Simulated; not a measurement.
# Two self-consistent states of ScNiF, part 2 of 2

An SCF can end in more than one state. Here ScNiF, a known cell with elements exchanged on some sites, is run from each state found earlier: which lies lowest, and what else changes?

DFT, PBE, with U_eff = 5.11 eV on Ni d, plane waves, PAW. The steps go on from the part before.

## 4. State B: the run

input.yaml

```yaml
crystal:
  lattice:
    - [2.080054, 3.685297, -0.026133]
    - [-2.003485, 3.64109, -0.025929]
    - [-0.000193, -0.028314, 3.762645]
  atoms:
    - { symbol: Ni, position: [0.697696, 0.649905, 0.009535], spin: 2.0 }
    - { symbol: F, position: [0.666064, 0.668481, 0.494737] }
    - { symbol: Sc, position: [0.011255, 0.992175, 0.504654] }
kpoints:
  mp_grid: { grid: [5, 5, 5], shift: [0.5, 0.0, 0.5] }
magnetization:
  spin_polarized: true
scf:
  occupations: { method: cold, width: 0.0159 }
  lower_state_search: "off"
  max_iter: 200
hamiltonian:
  pseudopotentials: { kind: paw }
  xc: pbe
  hubbard:
    projectors: all-electron-ortho-atomic
    sites: [{ species: Ni, l: d, u_eff: 5.11 }]
    double_counting: amf
basis:
  ecutwfc: 420
  fft_grid_basis: typed
output:
  forces: true
  stress: true
  eigenvalues: true
  bader: true
  populations: true
  elf: true
  write_potential: true
  volumetric_format: npy
  dos:
    e_range: [-12, 8]
    de: 0.05
    projected: { site_lists: { F: [F], Ni: [Ni], Sc: [Sc] } }
checkpoint:
  read: saved_state
```

The log of the run:

```text
Warning: checkpoint.read: basis.xc_grid differs: saved 1, current 2 (points along each axis for each point of the dense box; where the key is left out runs that use forces, runs that use the stress, dielectric runs by a finite field, finite-displacement phonons, runs of phonons.displacement_patterns under a GGA or a meta-GGA, phonons by method: dfpt, dielectric runs by the response, runs on support functions, runs on PAW files under a meta-GGA or a hybrid on one, runs at kind: all_electron or under a hybrid on a GGA, runs under a text's formulas of a gradient, and runs on PAW files that evaluate rPW86 or Becke's exchange or LYP's correlation can take a finer level, which can go by the root key accuracy; a number is taken as typed: the saved number, typed, holds this deck to the state's level, where the deck is accepted there); the SCF iterates at this deck's level from the saved density; a trajectory continued from that state goes on on another energy surface; basis.xc_grid: 1, typed and accepted, keeps it on the saved one
Warning: RAYON_NUM_THREADS=1 ignored (pool sized by the plan → 1); use --threads N
Ni: projections on atomic orbitals take those of the free atom [Ne] 3s2 3p6 3d8 4s2, of charge +0.00 (hamiltonian.pseudopotentials.projection_atoms); the dataset's partial waves leave at most 1.6e-6 of an orbital's norm unspanned inside its sphere
F: projections on atomic orbitals take those of the free atom [He] 2s2 2p5, of charge +0.00 (hamiltonian.pseudopotentials.projection_atoms); the dataset's partial waves leave at most 1.6e-8 of an orbital's norm unspanned inside its sphere
Sc: projections on atomic orbitals take those of the free atom [Ne] 3s2 3p6 3d1 4s2, of charge +0.00 (hamiltonian.pseudopotentials.projection_atoms); the dataset's partial waves leave at most 3.7e-7 of an orbital's norm unspanned inside its sphere
Engine: dft, x86_64-unknown-linux-gnu
Pseudopotentials: kind: paw
Pseudopotential: Ni, paw, valence charge 18, recommended cutoff 420 eV (normal), Ni.paw
Pseudopotential: F, paw, valence charge 7, recommended cutoff 420 eV (normal), F.paw
Pseudopotential: Sc, paw, valence charge 11, recommended cutoff 420 eV (normal), Sc.paw
Functional definition: PBE
  parameter kappa = 0.804
  parameter beta = 0.06672455060314922
  exchange = pbe_x(kappa = kappa, mu = beta*pi^2/3)
  correlation = pbe_c(beta = beta)
Crystal: 3 atoms, lattice volume = 56.275 Å³
Basis set: ecut = 420 eV, 1107 PW (Γ), exchange–correlation on 60×60×54 points (8 copies of the dense FFT grid, shifted against one another)
Bands: 23, of which v1, the nominal top of the filled ones, is band 18 counted from 1 (17 counted from 0)
Symmetry: 1 space group operations
Space group: P1 (ITA 1), of the structure as read, at distance tolerance 3.8e-5 Å
Magnetic group: BNS 1.1 (UNI 1), of the structure as read, at distance tolerance 3.8e-5 Å
k-points: 63 of 125 (time reversal used)
Non-local potential: Ni, projectors of the file, l = 0: 3, l = 1: 2, l = 2: 3, l = 3: 1
Non-local potential: F, projectors of the file, l = 0: 2, l = 1: 2, l = 2: 1
Non-local potential: Sc, projectors of the file, l = 0: 3, l = 1: 2, l = 2: 3, l = 3: 1
PAW form: soft (Blöchl's): semilocal exchange-correlation on the pseudo side does not see the compensation charge
PAW one-centre angular grid: Ni, 590 points (default); XC on 64 Gauss nodes
PAW one-centre angular grid: F, 110 points (default); XC on 64 Gauss nodes
PAW one-centre angular grid: Sc, 590 points (default); XC on 64 Gauss nodes
Initial density: read from a saved state, or passed on in memory by an earlier SCF of this step, an earlier step, the calling program or the single point that the run made first
Starting moments: Σ|m| = 2 μB on 1 of 3 sites; this step starts from the density that it was given
Initial wavefunctions: pseudopotential atomic-orbital guess
Functional: x = pbe(κ = 0.804, μ = 0.2195149727645171), c = pbe(β = 0.06672455060314922)
iter 1 solved again at ethr=8.12e-5 eV; its pass at ethr=3.10e-3 eV (dr2=2.92e-2 eV) is discarded
SCF iter   1: F=—  HF=-8783.062122 eV  |F-HF|=—  |Δ(HF+E_count)|=         —  Δρ=2.69e-2 (↑7.76e-3 ↓2.69e-2)  dr2=2.90e-2  dr2_m=1.10e-1  M=0.257 μB ∫|m|=1.336 μB  β_m=0.30  ethr=8.12e-5  ⟨swp⟩=1.1  Hψ=14282  notcnv=0
preconditioner: auto → Kerker (q_TF=auto, 2.533 Å⁻¹)  [metal: Δε(μ)=0.004 eV  Ē_g=5.787 eV  σ=0.016 eV  W_gap=0.16  n_scr=20 (ndim 8)  ℏωp=21.0 eV  f_vac=0.033  D(μ)=6.35/eV (n_scr^D=76)]
spin=Collinear: Kerker preconditioning applied to the charge; magnetization (m = ρ↑ − ρ↓) channel mixes plain (no charge-response kernel on spin).
SCF iter   2: F=—  HF=-8783.324011 eV  |F-HF|=—  |Δ(HF+E_count)|=   2.62e-1  S|Δr|=    0.00e0  Δρ=1.89e-2 (↑5.48e-3 ↓1.89e-2)  dr2=1.55e-2  dr2_m=5.37e-2  M=0.347 μB ∫|m|=1.241 μB  β_m=0.30  ethr=8.06e-5  ⟨swp⟩=2.3  Hψ=4506  notcnv=0
preconditioner: auto → Resta (q_TF=auto, 2.533 Å⁻¹)  ε∞=14.2  [insulator: Δε(μ)=0.015 eV  Ē_g=5.786 eV  σ=0.016 eV  W_gap=0.60  n_scr=20 (ndim 8)  ℏωp=21.0 eV  f_vac=0.021  D(μ)=1.47/eV (n_scr^D=8)  ε∞_Penn≈14.2]
spin=Collinear: Resta preconditioning applied to the charge; magnetization (m = ρ↑ − ρ↓) channel mixes plain (no charge-response kernel on spin).
SCF iter   3: F=—  HF=-8783.464193 eV  |F-HF|=—  |Δ(HF+E_count)|=   1.40e-1  S|Δr|=    0.00e0  Δρ=9.75e-3 (↑5.07e-3 ↓9.75e-3)  dr2=4.17e-3  dr2_m=2.63e-2  M=0.343 μB ∫|m|=1.223 μB  β_m=0.30  ethr=4.31e-5  ⟨swp⟩=3.1  Hψ=5267  notcnv=0
SCF iter   4: F=—  HF=-8783.576987 eV  |F-HF|=—  |Δ(HF+E_count)|=   1.13e-1  S|Δr|=    0.00e0  Δρ=5.69e-3 (↑4.64e-3 ↓5.69e-3)  dr2=2.17e-3  dr2_m=1.32e-2  M=0.338 μB ∫|m|=1.227 μB  β_m=0.30  ethr=1.16e-5  ⟨swp⟩=2.3  Hψ=5166  notcnv=0  defer=2
SCF iter   5: F=—  HF=-8783.676293 eV  |F-HF|=—  |Δ(HF+E_count)|=   9.93e-2  S|Δr|=    0.00e0  Δρ=4.23e-3 (↑3.11e-3 ↓4.23e-3)  dr2=1.74e-3  dr2_m=6.50e-3  M=0.340 μB ∫|m|=1.224 μB  β_m=0.30  ethr=6.01e-6  ⟨swp⟩=2.0  Hψ=4682  notcnv=0  defer=2
SCF iter   6: F=—  HF=-8783.733003 eV  |F-HF|=—  |Δ(HF+E_count)|=   5.67e-2  S|Δr|=    0.00e0  Δρ=3.26e-3 (↑1.88e-3 ↓3.26e-3)  dr2=7.88e-4  dr2_m=3.21e-3  M=0.339 μB ∫|m|=1.225 μB  β_m=0.30  ethr=4.82e-6  ⟨swp⟩=2.0  Hψ=4643  notcnv=0  defer=3
SCF iter   7: F=—  HF=-8783.763556 eV  |F-HF|=—  |Δ(HF+E_count)|=   3.06e-2  S|Δr|=    0.00e0  Δρ=1.83e-3 (↑1.73e-3 ↓1.83e-3)  dr2=1.10e-4  dr2_m=1.61e-3  M=0.336 μB ∫|m|=1.230 μB  β_m=1.00  ethr=2.19e-6  ⟨swp⟩=2.0  Hψ=4670  notcnv=0  defer=3
SCF iter   8: F=—  HF=-8783.795378 eV  |F-HF|=—  |Δ(HF+E_count)|=   3.18e-2  S|Δr|=    0.00e0  Δρ=3.58e-4 (↑1.27e-4 ↓3.58e-4)  dr2=1.11e-4  dr2_m=1.44e-5  M=0.336 μB ∫|m|=1.232 μB  β_m=1.00  ethr=3.05e-7  ⟨swp⟩=2.4  Hψ=5855  notcnv=0  defer=4
SCF iter   9: F=—  HF=-8783.795498 eV  |F-HF|=—  |Δ(HF+E_count)|=   1.21e-4  S|Δr|=    0.00e0  Δρ=2.35e-4 (↑8.52e-5 ↓2.35e-4)  dr2=6.55e-5  dr2_m=4.65e-6  M=0.336 μB ∫|m|=1.233 μB  β_m=1.00  ethr=3.05e-7  ⟨swp⟩=2.0  Hψ=3991  notcnv=0  defer=4
SCF iter  10: F=—  HF=-8783.795518 eV  |F-HF|=—  |Δ(HF+E_count)|=   1.92e-5  S|Δr|=    0.00e0  Δρ=8.89e-5 (↑6.65e-5 ↓8.89e-5)  dr2=1.07e-5  dr2_m=1.28e-6  M=0.336 μB ∫|m|=1.235 μB  β_m=1.00  ethr=1.82e-7  ⟨swp⟩=2.0  Hψ=3861  notcnv=0  defer=4
SCF iter  11: F=—  HF=-8783.795525 eV  |F-HF|=—  |Δ(HF+E_count)|=   7.46e-6  S|Δr|=    0.00e0  Δρ=6.94e-5 (↑6.66e-5 ↓6.94e-5)  dr2=8.96e-6  dr2_m=4.57e-7  M=0.336 μB ∫|m|=1.235 μB  β_m=1.00  ethr=2.97e-8  ⟨swp⟩=2.0  Hψ=3573  notcnv=0  defer=4
SCF iter  12: F=—  HF=-8783.795529 eV  |F-HF|=—  |Δ(HF+E_count)|=   3.65e-6  S|Δr|=    0.00e0  Δρ=5.09e-5 (↑3.07e-5 ↓5.09e-5)  dr2=4.35e-6  dr2_m=1.82e-7  M=0.336 μB ∫|m|=1.236 μB  β_m=0.30  ethr=2.49e-8  ⟨swp⟩=2.0  Hψ=3424  notcnv=0  defer=4
Mixer restart at iter 12: flushing history
spin-set hold released at iteration 12 (site moments contracting): the magnetisation degrees of freedom join the quasi-Newton model from the next iteration; the mixer history was flushed
SCF iter  13: F=—  HF=-8783.795530 eV  |F-HF|=—  |Δ(HF+E_count)|=   1.45e-6  S|Δr|=    0.00e0  Δρ=4.03e-5 (↑1.53e-5 ↓4.03e-5)  dr2=1.86e-6  dr2_m=1.32e-7  M=0.336 μB ∫|m|=1.236 μB  β_m=0.58  ethr=1.21e-8  ⟨swp⟩=1.2  Hψ=2931  notcnv=0  defer=4
SCF iter  14: F=—  HF=-8783.795533 eV  |F-HF|=—  |Δ(HF+E_count)|=   2.46e-6  S|Δr|=    0.00e0  Δρ=6.71e-5 (↑6.71e-5 ↓4.78e-5)  dr2=5.96e-6  dr2_m=1.55e-7  M=0.336 μB ∫|m|=1.236 μB  β_m=0.48  ethr=5.15e-9  ⟨swp⟩=2.0  Hψ=5096  notcnv=0  defer=4
SCF iter  15: F=—  HF=-8783.795532 eV  |F-HF|=—  |Δ(HF+E_count)|=   3.18e-7  S|Δr|=    0.00e0  Δρ=1.96e-5 (↑7.30e-6 ↓1.96e-5)  dr2=3.28e-7  dr2_m=4.28e-8  M=0.336 μB ∫|m|=1.236 μB  β_m=0.66  ethr=5.15e-9  ⟨swp⟩=2.1  Hψ=3881  notcnv=0  defer=4
iter 16 did not close the SCF: its close was put off for a magnetic moment that had not settled (scf_convergence_deferred on its scf_iter line)
SCF iter  16: F=-8783.795532 eV  HF=-8783.795532 eV  |F-HF|=8.36e-9  |Δ(HF+E_count)|=   1.24e-7  S|Δr|=    0.00e0  Δρ=6.19e-6 (↑4.15e-6 ↓6.19e-6)  dr2=5.68e-8  dr2_m=6.14e-9  M=0.336 μB ∫|m|=1.236 μB  β_m=0.83  ethr=2.78e-10  ⟨swp⟩=6.2  Hψ=17476  notcnv=0
SCF iter  17: F=-8783.795532 eV  HF=-8783.795532 eV  |F-HF|=1.26e-8  |Δ(HF+E_count)|=   4.04e-8  S|Δr|=    0.00e0  Δρ=4.50e-6 (↑2.45e-6 ↓4.50e-6)  dr2=1.99e-8  dr2_m=1.47e-9  M=0.336 μB ∫|m|=1.236 μB  ethr=1.58e-10  ⟨swp⟩=5.4  Hψ=16727  notcnv=0
SCF 1 converged in 17 iterations: F = -8783.795532 eV  dr2 = 1.99e-8
this state was not tested for a lower state beside it, because cold or Methfessel-Paxton smearing, or corrected tetrahedra, fill the levels in a way that the test cannot read (fill_not_monotonic; see scf.lower_state_search)
SCF converged after 17 iterations
Magnetization: 0.3364 μB (18.1682 up, 17.8318 down)
Absolute magnetization: 1.2324 μB (∫|ρ↑−ρ↓|, with the PAW one-centre terms)
Spin contamination: 0.4729 ħ² per cell (⟨S²⟩ above its minimum at these occupations)
Per-site moments (μB) at R_I (Å): [(0.7217402355062636, 0.7548626852567997), (-0.015527633434724476, 0.7548626852567997), (-0.2024332002998007, 0.9734740412534478)]
Free energy (F): -8783.795532 eV
Harris-Foulkes:  -8783.795532 eV  (|F-HF|=1.26e-8)
Internal energy: -8783.795549 eV  (E = F + TS)
E sigma→0 (E₀):  -8783.795538 eV
Entropy (-TS):   0.000016 eV (0.005 meV/atom)
Fermi energy:    8.964594 eV
Step filling:    the computed levels leave a gap of 0.0114 eV = 0.7 smearing widths at the electron count; against every level under it full and every level over it empty, smearing changes F+E_penalty+E_count by +5.30e-3 meV and its σ→0 estimate by -5.52e-5 meV
--- Per-component energies (eV) ---
  E_band       = -693.385683
  E_kinetic    = 746.268492
  E_local      = -6720.419587  (includes V_loc(G=0)·N_el)
  E_nonlocal   = 802.274833
  E_hartree    = 2768.335761
  E_xc         = -264.971687
  E_vxc        = -335.437814  (∫ρ·V_xc dr)
  E_hubbard    = -1.446740  (on-site DFT+U / exact-exchange correction)
  E_vhub       = -2.893480  (the Hubbard potential's part of the band-sum identity)
  E_paw        = -2792.896850  (= ΣΔE_a)
  E_vpaw       = -719.842005  (= ΣTr[D̂ρ^β])
  E_aug_tail   = 0.002549  (compensation charges beyond the density's cutoff)
  E_ewald      = -3320.942319
  E_smearing   = 0.000016  (= −TS)
  E_closure    = 0.000000  (closes the sum)
  Σ components = -8783.795532   (vs F -8783.795532, Δ=0.00e0)
DFT+U double counting: amf (around mean field; hamiltonian.hubbard.double_counting)
--- Forces (eV/Å), atoms counted from 1 ---
  atom   1  Ni     0.21154514     0.13353332    -1.16584509
  atom   2  F     -0.27203347    -0.13851761     1.14142850
  atom   3  Sc     0.06047913     0.00498323     0.02440497
  max |Σ_I F_I| component: 1.16e-5 eV/Å
--- Stress (GPa, compression-positive) ---
       -6.436508       0.133798      -0.357129
        0.133799      -6.607901      -0.251507
       -0.357092      -0.251478      12.431594
  P = ⅓ Tr σ = -0.2043 GPa (-2.043 kbar)
--- Band table (eV; the first three rows and the last of 126) ---
  k-point 0 ↑: bands = ["-95.4007", "-56.8775", "-55.3101", "-55.2365", "-42.1253", "-20.8316", "-20.8199", "-20.5031", "-18.6265", "-0.7283", "-0.1502", "-0.0647", "4.2690", "5.9525", "6.0327", "6.5304", "6.6439", "6.7100", "9.2385", "10.0045", "10.1806", "10.2122", "10.2904"]
  k-point 1 ↑: bands = ["-95.4007", "-56.8784", "-55.3100", "-55.2365", "-42.1238", "-20.8290", "-20.8176", "-20.5287", "-18.5439", "-1.5187", "-0.2431", "-0.1779", "4.7223", "6.3252", "6.3517", "6.6022", "6.6454", "7.6939", "9.4388", "9.8074", "9.8752", "10.1639", "10.3616"]
  k-point 2 ↑: bands = ["-95.4006", "-56.8789", "-55.3100", "-55.2364", "-42.1228", "-20.8274", "-20.8161", "-20.5444", "-18.4920", "-1.9332", "-0.3034", "-0.2444", "5.0363", "6.5327", "6.5837", "6.5943", "6.6046", "8.7153", "9.3096", "9.5938", "9.7633", "10.1976", "10.4053"]
  k-point 62 ↓: bands = ["-94.4117", "-55.2204", "-54.6939", "-54.6445", "-42.3535", "-21.1670", "-21.0406", "-20.7721", "-18.4494", "-0.7092", "-0.2735", "-0.0017", "5.4483", "5.5562", "5.8999", "6.4780", "7.1227", "8.1858", "9.1831", "9.7686", "9.8271", "10.1419", "10.9937"]
Occupation matrices written to <dir>
--- Löwdin populations: 3 sites ---
  site symbol       q [e]    m [muB]
     0     Ni     17.6065     0.7053
     1      F      7.5205    -0.0002
     2     Sc     10.5316    -0.3538
  spilling = 0.009484 (of n_electrons = 36.000000)
--- Bader charges: 3 sites ---
  site symbol  charge [e]  shift [e]    m [muB]
     0     Ni     -0.4086     0.0042     0.6485
     1      F     -0.9095     0.0041    -0.0179
     2     Sc      1.3181     0.0001    -0.2941
  estimated error of the sums over rays = 5.4e-4 e
```

Wall time 42 s (1 thread of an x86-64 CPU, shared host); peak memory 0.57 GiB.

## 5. State B: levels and charges

Counts of states in windows (eV from the Fermi level; tetrahedra), total and projected:

| from | to | total | up | down | F p | Ni s | Ni d | Sc s | Sc d |
| --- | --- | --- | --- | --- | --- | --- | --- | --- | --- |
| -5.0 | -4.0 | 0.18 | 0.16 | 0.02 | 0.00 | 0.04 | 0.07 | 0.05 | 0.01 |
| -4.0 | -3.0 | 2.70 | 1.05 | 1.65 | 0.06 | 0.22 | 2.10 | 0.15 | 0.14 |
| -3.0 | -2.0 | 6.65 | 3.86 | 2.78 | 0.15 | 0.14 | 5.81 | 0.16 | 0.29 |
| -2.0 | -1.0 | 1.06 | 0.52 | 0.55 | 0.04 | 0.12 | 0.31 | 0.19 | 0.32 |
| -1.0 | 0.0 | 1.39 | 0.58 | 0.80 | 0.04 | 0.15 | 0.16 | 0.11 | 0.78 |
| 0.0 | 1.0 | 5.49 | 2.51 | 2.98 | 0.12 | 0.19 | 0.28 | 0.14 | 4.41 |

The bands computed are complete only to about 1.3 eV above the Fermi level.

Gathered by element (positive charge: electrons given up): Löwdin charges also hold the electrons that the projection spills.

| element | atoms | Bader charge (e) | Bader volume (Å³) | Löwdin charge (e) | Bader moment, size (μB) |
| --- | --- | --- | --- | --- | --- |
| Ni | 1 | -0.41 | 26.2 | +0.39 | 0.65 |
| F | 1 | -0.91 | 12.3 | -0.52 | 0.02 |
| Sc | 1 | +1.32 | 17.8 | +0.47 | 0.29 |

Löwdin charges rest on a small set of atomic orbitals that misses 0.9 % of the electrons, so they need not add up to the cell's charge and can differ from Bader's even in sign.

Eigenvalues of the corrected shells' occupation matrices:

| atom | shell | spin | eigenvalues |
| --- | --- | --- | --- |
| Ni1 | d | up | 0.92 0.94 0.95 0.97 0.97 |
| Ni1 | d | down | 0.12 0.94 0.95 0.97 0.98 |

The main site moments: Ni1 up.

## 6. Results

What follows sums up all 2 parts.

| state | free energy (meV/atom) | largest site moment (μB) | size of the net moment (μB/cell) | gap (eV) | pressure (GPa) | largest force (eV/Å) | SCF cycles |
| --- | --- | --- | --- | --- | --- | --- | --- |
| A | 155.4 | – | – | metal | -4.5 | 0.91 | 11 |
| B | 0.0 | 0.72 | 0.34 | metal | -0.2 | 1.19 | 17 |

**Reading.** State B lies lowest, 155.4 meV per atom under state A. At the same volume their pressures differ by 4.3 GPa, the state with the larger moments having the higher pressure, so it wants the larger volume. Not all runs allow spin: where it is off, the gap in energy is mostly the cost of forbidding moments, not two ends of one search.

Limits of this run: the k mesh is coarse for a cell without a gap.
